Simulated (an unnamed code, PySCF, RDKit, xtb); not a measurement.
# Isomers of C4H4F4O, a sample narrowed down

A sample of isomers of C4H4F4O is drawn. Aim: find which of them has the lowest free energy at 298.15 K, then its properties. The sample is small against all isomers, and the most stable one of this formula need not be in it.

The funnel: GFN2-xTB relaxations, single points with a density functional, relaxations at PBE0-D3(BJ)/def2-SVP, harmonic vibrations (at GFN2-xTB), and a last energy at a higher level. All values are calculated.

### Step 1. Possible bonding patterns

Isomers were taken from a list of plausible structures; this is a sample, not all of them. That gives 4 candidates.

| label | SMILES | spin |
| --- | --- | --- |
| c005 | CC(=O)[C@@H](F)C(F)(F)F | singlet |
| c423 | C/C(O)=C(\F)C(F)(F)F | singlet |
| c469 | C=C(O)[C@@H](F)C(F)(F)F | singlet |
| c623 | C/C(O)=C(/F)C(F)(F)F | singlet |

Candidates are built by distance geometry, with a force field where one applies, in up to four conformers (letters a to d).

### Step 2. Search with GFN2-xTB

All 7 starts are relaxed the same way. One of them, c423a (taken from a list of tautomers, embedded by distance geometry and MMFF94), in full:

Contents of start.xyz:

```xyz
13
c423a
C      2.012109     0.117395    -1.538639
C      0.730733    -0.552993    -2.000931
C     -0.496476    -0.185608    -1.543047
C     -1.771973    -0.809583    -1.887780
F     -0.547936     0.818753    -0.629903
F     -1.720848    -1.846051    -2.769856
F     -2.416055    -1.294454    -0.744748
F     -2.662192     0.088348    -2.394662
O      0.861037    -1.547532    -2.886786
H      2.483200     0.553819    -2.466014
H      1.839310     0.970810    -0.903078
H      2.683789    -0.565585    -1.131544
H      1.828963    -1.695315    -3.127379
```

The run is started by

```bash
$ xtb start.xyz --gfn 2 --opt
```

Log, shortened:

```text
* xtb version 6.7.1
[...]
          :  # basis functions                  40          :
[...]
          :  # electrons                        54          :
[...]
          :  Hamiltonian                  GFN2-xTB          :
[...]
          :  net charge                          0          :
          :  unpaired electrons                  0          :
[...]
   *** convergence criteria satisfied after 11 iterations ***
[...]
   *** GEOMETRY OPTIMIZATION CONVERGED AFTER 6 ITERATIONS ***
[...]
   *** convergence criteria satisfied after 3 iterations ***
[...]
         ::                     SUMMARY                     ::
         :::::::::::::::::::::::::::::::::::::::::::::::::::::
         :: total energy             -33.581033866698 Eh    ::
         :: gradient norm              0.000445080313 Eh/a0 ::
         :: HOMO-LUMO gap              4.706134132363 eV    ::
         ::.................................................::
         :: SCC energy               -33.781192863461 Eh    ::
         :: -> isotropic ES            0.072780582371 Eh    ::
         :: -> anisotropic ES          0.001803997964 Eh    ::
         :: -> anisotropic XC         -0.022756551665 Eh    ::
         :: -> dispersion             -0.007688240308 Eh    ::
         :: repulsion energy           0.200158996763 Eh    ::
         :: add. restraining           0.000000000000 Eh    ::
         :: total charge               0.000000000000 e     ::
         :::::::::::::::::::::::::::::::::::::::::::::::::::::
[...]
        27        2.0000           -0.4257023             -11.5839 (HOMO)
        28                         -0.2527551              -6.8778 (LUMO)
[...]
          | TOTAL ENERGY              -33.581033866698 Eh   |
          | GRADIENT NORM               0.000445080313 Eh/α |
          | HOMO-LUMO GAP               4.706134132363 eV   |
           -------------------------------------------------
[...]
```

### Step 3. Distinct minima at GFN2-xTB

7 of the 7 relaxations converged. 7 distinct structures remain:

| label | start | SMILES after | spin | energy (kcal/mol) |
| --- | --- | --- | --- | --- |
| c005a | drawn | CC(=O)[C@@H](F)C(F)(F)F | singlet | 0.0 |
| c623a | drawn | C/C(O)=C(/F)C(F)(F)F | singlet | 0.3 |
| c005b | drawn | CC(=O)[C@@H](F)C(F)(F)F | singlet | 3.3 |
| c423a | drawn | C/C(O)=C(\F)C(F)(F)F | singlet | 3.4 |
| c469a | drawn | C=C(O)[C@@H](F)C(F)(F)F | singlet | 6.4 |
| c469b | drawn | C=C(O)[C@@H](F)C(F)(F)F | singlet | 8.7 |
| c469c | drawn | C=C(O)[C@@H](F)C(F)(F)F | singlet | 8.9 |

### Step 4. Second filter: single points

A choice of the minima (the low ones first, few conformers of a pattern, up to a cap) and the lowest that fell apart get a single point at r2SCAN-D4/def2-SVP on the tight-binding geometry, and one at HF/STO-3G for comparison. Some singlets are also tried as triplets at the same geometry (label ending in t). The first, c005a:

Contents of input.yaml:

```yaml
crystal:
  periodic: [false, false, false]
  atoms:
    - {symbol: C, position_ang: [1.385987, 0.174910, -3.082294]}
    - {symbol: C, position_ang: [0.952347, 0.244887, -1.658789]}
    - {symbol: C, position_ang: [-0.540511, -0.105503, -1.431884]}
    - {symbol: C, position_ang: [-0.655526, -1.572891, -0.986326]}
    - {symbol: F, position_ang: [-1.278899, 0.050196, -2.571135]}
    - {symbol: F, position_ang: [-1.926564, -1.942099, -0.816323]}
    - {symbol: F, position_ang: [-0.025988, -1.776637, 0.170512]}
    - {symbol: F, position_ang: [-0.120666, -2.407822, -1.884211]}
    - {symbol: O, position_ang: [1.641812, 0.518354, -0.719578]}
    - {symbol: H, position_ang: [2.440974, 0.419997, -3.161482]}
    - {symbol: H, position_ang: [0.792904, 0.865870, -3.679634]}
    - {symbol: H, position_ang: [1.203063, -0.827075, -3.469293]}
    - {symbol: H, position_ang: [-0.977065, 0.526741, -0.648227]}
basis:
  gaussian: {orbitals: def2-SVP}
hamiltonian: {xc: {name: r2SCAN}, dispersion: d4}
scf: {lower_state_search: off}
output: {orbitals: {seedname: orbitals}}
```

The run is started by

```bash
$ dft run input.yaml --threads 2 --pin off --max-ram 5220MiB --events-out events.jsonl --progress --plain --runs-dir runs
```

Log, shortened:

```text
Warning: RAYON_NUM_THREADS=2 ignored (pool sized by the plan → 2); use --threads N
Functional definition: r2SCAN
  name "r2SCAN"
[...]
1599 factors; their error is unknown
[...]
mean field -17106.61199461 eV, -628.6563955238 hartree, gradient 3.4e-6 eV, S^2 0.000000; 0 other end points of the search recorded, 0 dependent functions left out
reference -17106.61200164 eV, -628.6563957821 hartree; 36, 36 occupied and 110, 110 virtual orbitals, 1599 factors
Total energy: -17106.68822940 eV, -628.6591971007 hartree
Checks for a lower state left out: stability, starts, cluster_reference, orbital_swaps, neighbouring_geometries, increment
```

Run time: 3.3 s. Hardware: 2 threads of Arm Neoverse V2, shared host; peak memory 0.19 GiB.

Relative energies in kcal/mol, each column from its lowest structure that stays in one piece:

| label | SMILES | spin | GFN2-xTB | HF/STO-3G | r2SCAN-D4/def2-SVP |
| --- | --- | --- | --- | --- | --- |
| c005a | CC(=O)[C@@H](F)C(F)(F)F | singlet | 0.0 | 0.0 | 0.0 |
| c005b | CC(=O)[C@@H](F)C(F)(F)F | singlet | 3.3 | 1.2 | 2.3 |
| c623a | C/C(O)=C(/F)C(F)(F)F | singlet | 0.3 | 11.7 | 10.1 |
| c469b | C=C(O)[C@@H](F)C(F)(F)F | singlet | 8.7 | 21.0 | 12.6 |
| c469a | C=C(O)[C@@H](F)C(F)(F)F | singlet | 6.4 | 18.9 | 12.8 |
| c423a | C/C(O)=C(\F)C(F)(F)F | singlet | 3.4 | 13.9 | 13.7 |
| c005at | CC(=O)[C@@H](F)C(F)(F)F | triplet | – | – | 83.6 |
| c623at | C/C(O)=C(/F)C(F)(F)F | triplet | – | – | 100.0 |

### Step 5. Refinement at PBE0-D3(BJ)/def2-SVP

4 candidates are relaxed at PBE0-D3(BJ)/def2-SVP (chosen among the lowest in one piece, one conformer a pattern). The first, c005a:

input.yaml, as its differences from that of step 4:

```diff
@@ -17,5 +17,10 @@
 basis:
-  gaussian: {orbitals: def2-SVP}
-hamiltonian: {xc: {name: r2SCAN}, dispersion: d4}
-scf: {lower_state_search: off}
-output: {orbitals: {seedname: orbitals}}
+  gaussian:
+    orbitals: def2-SVP
+scf:
+  lower_state_search: off
+relax:
+  f_tol: 0.006
+hamiltonian:
+  xc: {name: PBE0}
+  dispersion: d3bj
```

The run is started by

```bash
$ dft run input.yaml --threads 2 --pin off --max-ram 5220MiB --events-out events.jsonl --progress --plain --runs-dir runs
```

Log:

```text
Warning: RAYON_NUM_THREADS=2 ignored (pool sized by the plan → 2); use --threads N
The last accepted step is kept in runs//last_step.txt (removed where the run ends without a failure and the disk answers)
Functional definition: PBE0
  name "PBE0"
  parameter a = 0.25
  parameter kappa = 0.804
  parameter beta = 0.06672455060314922
  exchange = (1 - a)*pbe_x(kappa = kappa, mu = beta*pi^2/3) + a*exact_x
  correlation = pbe_c(beta = beta)
these checks for a lower state are left out or cut short: stability, starts, cluster_reference, orbital_swaps, neighbouring_geometries, increment
1589 factors; integrals over basis functions are off by at most 3.2e-4 eV
mean field evaluation 1: about -17091.0904 eV, gradient 5.9e1 eV
mean field evaluation 2: about -17085.8787 eV, gradient 8.1e1 eV
mean field evaluation 4: about -17097.2658 eV, gradient 3.7e0 eV
mean field evaluation 8: about -17097.3647 eV, gradient 9.5e-2 eV
mean field evaluation 16: about -17097.3647 eV, gradient 2.1e-5 eV
mean field -17097.36468139 eV, -628.3165630311 hartree, gradient 4.3e-6 eV, S^2 0.000000; 0 other end points of the search recorded, 0 dependent functions left out
the calculation of the forces begins
reference -17097.36470161 eV, -628.3165637741 hartree; 36, 36 occupied and 110, 110 virtual orbitals, 1589 factors
relax step   1: F+E_penalty+E_count = -17097.59955993 eV  Δ(F+E_penalty+E_count) = +0.000e0 eV  max|allowed force component| = 7.038e-1 eV/Å  Δτ_max = 0.0000 Å  (16 SCF iters, accepted)
these checks for a lower state are left out or cut short: stability, starts, cluster_reference, orbital_swaps, neighbouring_geometries, increment
1589 factors; integrals over basis functions are off by at most 3.4e-4 eV
mean field -17097.39713044 eV, -628.3177555117 hartree, gradient 1.7e-6 eV, S^2 0.000000; 0 other end points of the search recorded, 0 dependent functions left out
the calculation of the forces begins
reference -17097.39715068 eV, -628.3177562556 hartree; 36, 36 occupied and 110, 110 virtual orbitals, 1589 factors
relax step   2: F+E_penalty+E_count = -17097.63166433 eV  Δ(F+E_penalty+E_count) = -3.210e-2 eV  max|allowed force component| = 3.238e-1 eV/Å  Δτ_max = 0.0297 Å  (23 SCF iters, accepted)
these checks for a lower state are left out or cut short: stability, starts, cluster_reference, orbital_swaps, neighbouring_geometries, increment
1589 factors; integrals over basis functions are off by at most 3.4e-4 eV
mean field evaluation 32: about -17097.4016 eV, gradient 1.6e-6 eV
mean field -17097.40161413 eV, -628.3179202842 hartree, gradient 1.6e-6 eV, S^2 0.000000; 0 other end points of the search recorded, 0 dependent functions left out
the calculation of the forces begins
reference -17097.40163438 eV, -628.3179210283 hartree; 36, 36 occupied and 110, 110 virtual orbitals, 1589 factors
relax step   3: F+E_penalty+E_count = -17097.63587534 eV  Δ(F+E_penalty+E_count) = -4.211e-3 eV  max|allowed force component| = 1.715e-1 eV/Å  Δτ_max = 0.0298 Å  (22 SCF iters, accepted)
[... from here on, the SCF cycles and remarks between the steps are left out ...]
relax step   4: F+E_penalty+E_count = -17097.63666209 eV  Δ(F+E_penalty+E_count) = -7.867e-4 eV  max|allowed force component| = 8.626e-2 eV/Å  Δτ_max = 0.0138 Å  (21 SCF iters, accepted)
relax step   5: F+E_penalty+E_count = -17097.63708632 eV  Δ(F+E_penalty+E_count) = -4.242e-4 eV  max|allowed force component| = 1.485e-2 eV/Å  Δτ_max = 0.0052 Å  (14 SCF iters, accepted)
relax step   6: F+E_penalty+E_count = -17097.63729151 eV  Δ(F+E_penalty+E_count) = -2.052e-4 eV  max|allowed force component| = 1.502e-2 eV/Å  Δτ_max = 0.0085 Å  (23 SCF iters, accepted)
relax step   7: F+E_penalty+E_count = -17097.63768225 eV  Δ(F+E_penalty+E_count) = -3.907e-4 eV  max|allowed force component| = 4.289e-2 eV/Å  Δτ_max = 0.0267 Å  (22 SCF iters, accepted)
relax step   8: F+E_penalty+E_count = -17097.08229484 eV  Δ(F+E_penalty+E_count) = +5.554e-1 eV  max|allowed force component| = 3.872e0 eV/Å  Δτ_max = 0.1251 Å  (27 SCF iters, rejected (line search))
relax step   9: F+E_penalty+E_count = -17097.63800343 eV  Δ(F+E_penalty+E_count) = -3.212e-4 eV  max|allowed force component| = 2.422e-2 eV/Å  Δτ_max = 0.0330 Å  (22 SCF iters, accepted)
relax step  10: F+E_penalty+E_count = -17097.63805439 eV  Δ(F+E_penalty+E_count) = -5.097e-5 eV  max|allowed force component| = 9.247e-3 eV/Å  Δτ_max = 0.0047 Å  (15 SCF iters, accepted)
these checks for a lower state are left out or cut short: stability, starts, cluster_reference, orbital_swaps, neighbouring_geometries, increment
1589 factors; integrals over basis functions are off by at most 3.5e-4 eV
mean field -17097.40423531 eV, -628.3180166109 hartree, gradient 1.4e-6 eV, S^2 0.000000; 0 other end points of the search recorded, 0 dependent functions left out
the calculation of the forces begins
reference -17097.40425548 eV, -628.3180173520 hartree; 36, 36 occupied and 110, 110 virtual orbitals, 1589 factors
relax step  11: F+E_penalty+E_count = -17097.63807891 eV  Δ(F+E_penalty+E_count) = -2.452e-5 eV  max|allowed force component| = 4.878e-3 eV/Å  Δτ_max = 0.0054 Å  (15 SCF iters, accepted)
Total energy: -17097.63809908 eV, -628.3266109458 hartree
Atom 0 at     1.390505     0.221295    -3.109244 Å, force     0.001328     0.000302     0.001427 eV/Å
Atom 1 at     0.944129     0.203245    -1.680825 Å, force     0.004878     0.002369    -0.003604 eV/Å
Atom 2 at    -0.529922    -0.151399    -1.441727 Å, force    -0.003079    -0.001186     0.000582 eV/Å
Atom 3 at    -0.673378    -1.586342    -0.939726 Å, force    -0.001588    -0.002040     0.001644 eV/Å
Atom 4 at    -1.260293    -0.038145    -2.588199 Å, force     0.000306     0.000681     0.002052 eV/Å
Atom 5 at    -1.955273    -1.914616    -0.826481 Å, force     0.000889     0.000818    -0.001246 eV/Å
Atom 6 at    -0.093057    -1.726530     0.243871 Å, force    -0.000694     0.001979    -0.000923 eV/Å
Atom 7 at    -0.103894    -2.443482    -1.791345 Å, force     0.001539    -0.001043    -0.001032 eV/Å
Atom 8 at     1.649670     0.427259    -0.733264 Å, force    -0.001852    -0.000726     0.001161 eV/Å
Atom 9 at     2.461135     0.452598    -3.154722 Å, force    -0.001773    -0.000318    -0.000066 eV/Å
Atom 10 at     0.810871     0.962987    -3.679411 Å, force    -0.000485     0.000065    -0.000168 eV/Å
Atom 11 at     1.186169    -0.757379    -3.570603 Å, force     0.000095    -0.001391    -0.000665 eV/Å
Atom 12 at    -0.934795     0.519438    -0.666986 Å, force     0.000436     0.000490     0.000839 eV/Å
Dipole moment:    -0.063375     0.206725    -0.318538 e Å
Checks for a lower state left out: stability, starts, cluster_reference, orbital_swaps, neighbouring_geometries, increment
```

Wall time 42 s (2 threads of Arm Neoverse V2, shared host); peak memory 0.39 GiB.

Energy change by step (eV): 0.0000, -0.0321, -0.0363, -0.0371, -0.0375, -0.0377, -0.0381, 0.5173, -0.0384, -0.0385, -0.0385.

After the run. Bond lengths: C1–C2 1.497 Å, C2–C3 1.535 Å, C3–C4 1.527 Å, C3–F5 1.364 Å, C4–F6 1.328 Å, C4–F7 1.326 Å, C4–F8 1.336 Å, C2–O9 1.202 Å, C1–H10 1.096 Å, C1–H11 1.101 Å, C1–H12 1.101 Å, C3–H13 1.102 Å. Some angles: C1–C2–C3 116.0°, C1–C2–O9 125.1°, C3–C2–O9 118.9°, C2–C3–C4 111.0°, C2–C3–F5 111.4°, C4–C3–F5 107.7°, C3–C4–F6 110.5°, C3–C4–F7 110.6°, C3–C4–F8 110.7°, F6–C4–F7 108.7°.

### Step 6. The relaxed candidates

| label | spin | r2SCAN-D4/def2-SVP (kcal/mol) | PBE0-D3(BJ)/def2-SVP, relaxed (kcal/mol) | time |
| --- | --- | --- | --- | --- |
| c005a | singlet | 0.0 | 0.0 | 42 s |
| c623a | singlet | 10.1 | 8.9 | 2.4 min |
| c469b | singlet | 12.6 | 11.9 | 54 s |
| c423a | singlet | 13.7 | 13.4 | 18 s |

c005a: Bond lengths: C1–C2 1.497 Å, C2–C3 1.535 Å, C3–C4 1.527 Å, C3–F5 1.364 Å, C4–F6 1.328 Å, C4–F7 1.326 Å, C4–F8 1.336 Å, C2–O9 1.202 Å, C1–H10 1.096 Å, C1–H11 1.101 Å, C1–H12 1.101 Å, C3–H13 1.102 Å. Some angles: C1–C2–C3 116.0°, C1–C2–O9 125.1°, C3–C2–O9 118.9°, C2–C3–C4 111.0°, C2–C3–F5 111.4°, C4–C3–F5 107.7°, C3–C4–F6 110.5°, C3–C4–F7 110.6°, C3–C4–F8 110.7°, F6–C4–F7 108.7°.

c623a: Bond lengths: C1–C2 1.486 Å, C2–C3 1.346 Å, C3–C4 1.490 Å, C3–F5 1.356 Å, C4–F6 1.334 Å, C4–F7 1.336 Å, C4–F8 1.336 Å, C2–O9 1.343 Å, C1–H10 1.101 Å, C1–H11 1.092 Å, C1–H12 1.101 Å, O9–H13 0.968 Å. Some angles: C1–C2–C3 128.3°, C1–C2–O9 112.6°, C3–C2–O9 119.2°, C2–C3–C4 132.4°, C2–C3–F5 116.9°, C4–C3–F5 110.7°, C3–C4–F6 112.6°, C3–C4–F7 111.0°, C3–C4–F8 111.0°, F6–C4–F7 107.7°.

c469b: Bond lengths: C1–C2 1.335 Å, C2–C3 1.505 Å, C3–C4 1.528 Å, C3–F5 1.378 Å, C4–F6 1.330 Å, C4–F7 1.332 Å, C4–F8 1.329 Å, C2–O9 1.345 Å, C1–H10 1.091 Å, C1–H11 1.090 Å, O9–H12 0.966 Å, C3–H13 1.100 Å. Some angles: C1–C2–C3 122.2°, C1–C2–O9 123.0°, C3–C2–O9 114.7°, C2–C3–C4 113.1°, C2–C3–F5 108.9°, C4–C3–F5 106.3°, C3–C4–F6 110.5°, C3–C4–F7 111.2°, C3–C4–F8 110.2°, F6–C4–F7 108.0°.

c423a: Bond lengths: C1–C2 1.491 Å, C2–C3 1.343 Å, C3–C4 1.495 Å, C3–F5 1.343 Å, C4–F6 1.326 Å, C4–F7 1.339 Å, C4–F8 1.338 Å, C2–O9 1.348 Å, C1–H10 1.103 Å, C1–H11 1.095 Å, C1–H12 1.103 Å, O9–H13 0.962 Å. Some angles: C1–C2–C3 121.5°, C1–C2–O9 117.4°, C3–C2–O9 121.1°, C2–C3–C4 129.5°, C2–C3–F5 119.6°, C4–C3–F5 110.9°, C3–C4–F6 112.5°, C3–C4–F7 110.7°, C3–C4–F8 110.7°, F6–C4–F7 108.1°.

### Step 7. Vibrations and thermal terms

The lowest few go on as finalists. In this search the thermal terms come from GFN2-xTB at its own nearest minimum. The first, c005a:

Contents of start.xyz:

```xyz
13
c005a
C      1.390505     0.221295    -3.109244
C      0.944129     0.203245    -1.680825
C     -0.529922    -0.151399    -1.441727
C     -0.673378    -1.586342    -0.939726
F     -1.260293    -0.038145    -2.588199
F     -1.955273    -1.914616    -0.826481
F     -0.093057    -1.726530     0.243871
F     -0.103894    -2.443482    -1.791345
O      1.649670     0.427259    -0.733264
H      2.461135     0.452598    -3.154722
H      0.810871     0.962987    -3.679411
H      1.186169    -0.757379    -3.570603
H     -0.934795     0.519438    -0.666986
```

The run is started by

```bash
$ xtb start.xyz --gfn 2 --ohess tight
```

Log, shortened:

```text
[...]
         ::                     SUMMARY                     ::
         :::::::::::::::::::::::::::::::::::::::::::::::::::::
         :: total energy             -33.586511172007 Eh    ::
         :: gradient norm              0.000151895153 Eh/a0 ::
         :: HOMO-LUMO gap              3.998599500884 eV    ::
         ::.................................................::
         :: SCC energy               -33.777993737558 Eh    ::
         :: -> isotropic ES            0.075300657713 Eh    ::
         :: -> anisotropic ES          0.002614929373 Eh    ::
         :: -> anisotropic XC         -0.022432239350 Eh    ::
         :: -> dispersion             -0.007961443753 Eh    ::
         :: repulsion energy           0.191482565551 Eh    ::
         :: add. restraining           0.000000000000 Eh    ::
         :: total charge              -0.000000000000 e     ::
         :::::::::::::::::::::::::::::::::::::::::::::::::::::
[...]
          | TOTAL ENERGY              -33.586511172012 Eh   |
          | TOTAL ENTHALPY            -33.497983161718 Eh   |
          | TOTAL FREE ENERGY         -33.543089293014 Eh   |
          | GRADIENT NORM               0.000151906072 Eh/α |
[...]
```

### Step 8. Zero-point energy and free-energy terms

As xtb prints them, at 298.15 K, with its own treatment of low modes:

| label | SMILES | spin | lowest mode (cm⁻¹) | zero-point (kcal/mol) | G − E (kcal/mol) |
| --- | --- | --- | --- | --- | --- |
| c005a | CC(=O)[C@@H](F)C(F)(F)F | singlet | 39 | 49.1 | 27.2 |
| c623a | C/C(O)=C(/F)C(F)(F)F | singlet | 79i | 49.1 | 28.6 |
| c469b | C=C(O)[C@@H](F)C(F)(F)F | singlet | 34 | 49.0 | 27.3 |
| c423a | C/C(O)=C(\F)C(F)(F)F | singlet | 26i | 49.0 | 27.9 |

c623a, c423a keep an imaginary mode, so the thermal terms were not taken at a true minimum.

### Step 9. Energies at the top level

Single points at CCSD(T)/def2-SVP + MP2/def2-TZVPP - MP2/def2-SVP on the refined geometries decide the order.

c005a, CCSD(T)/def2-SVP:

Contents of input.yaml:

```yaml
crystal:
  periodic: [false, false, false]
  atoms:
    - symbol: C
      position_ang: [1.390505, 0.221295, -3.109244]
    - symbol: C
      position_ang: [0.944129, 0.203245, -1.680825]
    - symbol: C
      position_ang: [-0.529922, -0.151399, -1.441727]
    - symbol: C
      position_ang: [-0.673378, -1.586342, -0.939726]
    - symbol: F
      position_ang: [-1.260293, -0.038145, -2.588199]
    - symbol: F
      position_ang: [-1.955273, -1.914616, -0.826481]
    - symbol: F
      position_ang: [-0.093057, -1.726530, 0.243871]
    - symbol: F
      position_ang: [-0.103894, -2.443482, -1.791345]
    - symbol: O
      position_ang: [1.649670, 0.427259, -0.733264]
    - symbol: H
      position_ang: [2.461135, 0.452598, -3.154722]
    - symbol: H
      position_ang: [0.810871, 0.962987, -3.679411]
    - symbol: H
      position_ang: [1.186169, -0.757379, -3.570603]
    - symbol: H
      position_ang: [-0.934795, 0.519438, -0.666986]
basis:
  gaussian: {orbitals: def2-SVP}
correlation: {method: ccsd_t, frozen_orbitals: {C: 1, H: 0, O: 1, F: 1}}
```

The run is started by

```bash
$ dft run input.yaml --threads 2 --pin off --max-ram 5220MiB --events-out events.jsonl --progress --plain --runs-dir runs
```

Log, shortened:

```text
Warning: RAYON_NUM_THREADS=2 ignored (pool sized by the plan → 2); use --threads N
Functional definition: HF
  name "HF"
[...]
1438 factors; integrals over basis functions are off by at most 1.2e-3 eV
[...]
mean field -17032.36057968 eV, -625.9277063546 hartree, gradient 2.6e-6 eV, S^2 0.000000; 0 other end points of the search recorded, 0 dependent functions left out
9 core orbitals not correlated: weight in the atoms' cores, before any rotation towards them, 1.000 or more for the frozen orbitals, at most 0.000 for the correlated occupied ones
reference -17032.36057968 eV, -625.9277063546 hartree; 27, 27 occupied and 110, 110 virtual orbitals, 1438 factors
second order -39.19588988 eV of doubles, -0.00000000 eV of singles
cycle   1  -39.22869717 eV  change   -3.3e-2 eV  update   1.4e-1
[...]
cycle   9  -40.33074338 eV  change   -2.7e-5 eV  update   4.3e-5
perturbative correction -1.01006977 eV, -0.0371193795 hartree
Total energy: -17073.70139283 eV, -627.4469532161 hartree
```

Run time: 1.7 min. Hardware: 2 threads of Arm Neoverse V2, shared host; peak memory 1.5 GiB.

(Part 1 of 2 ends here.)
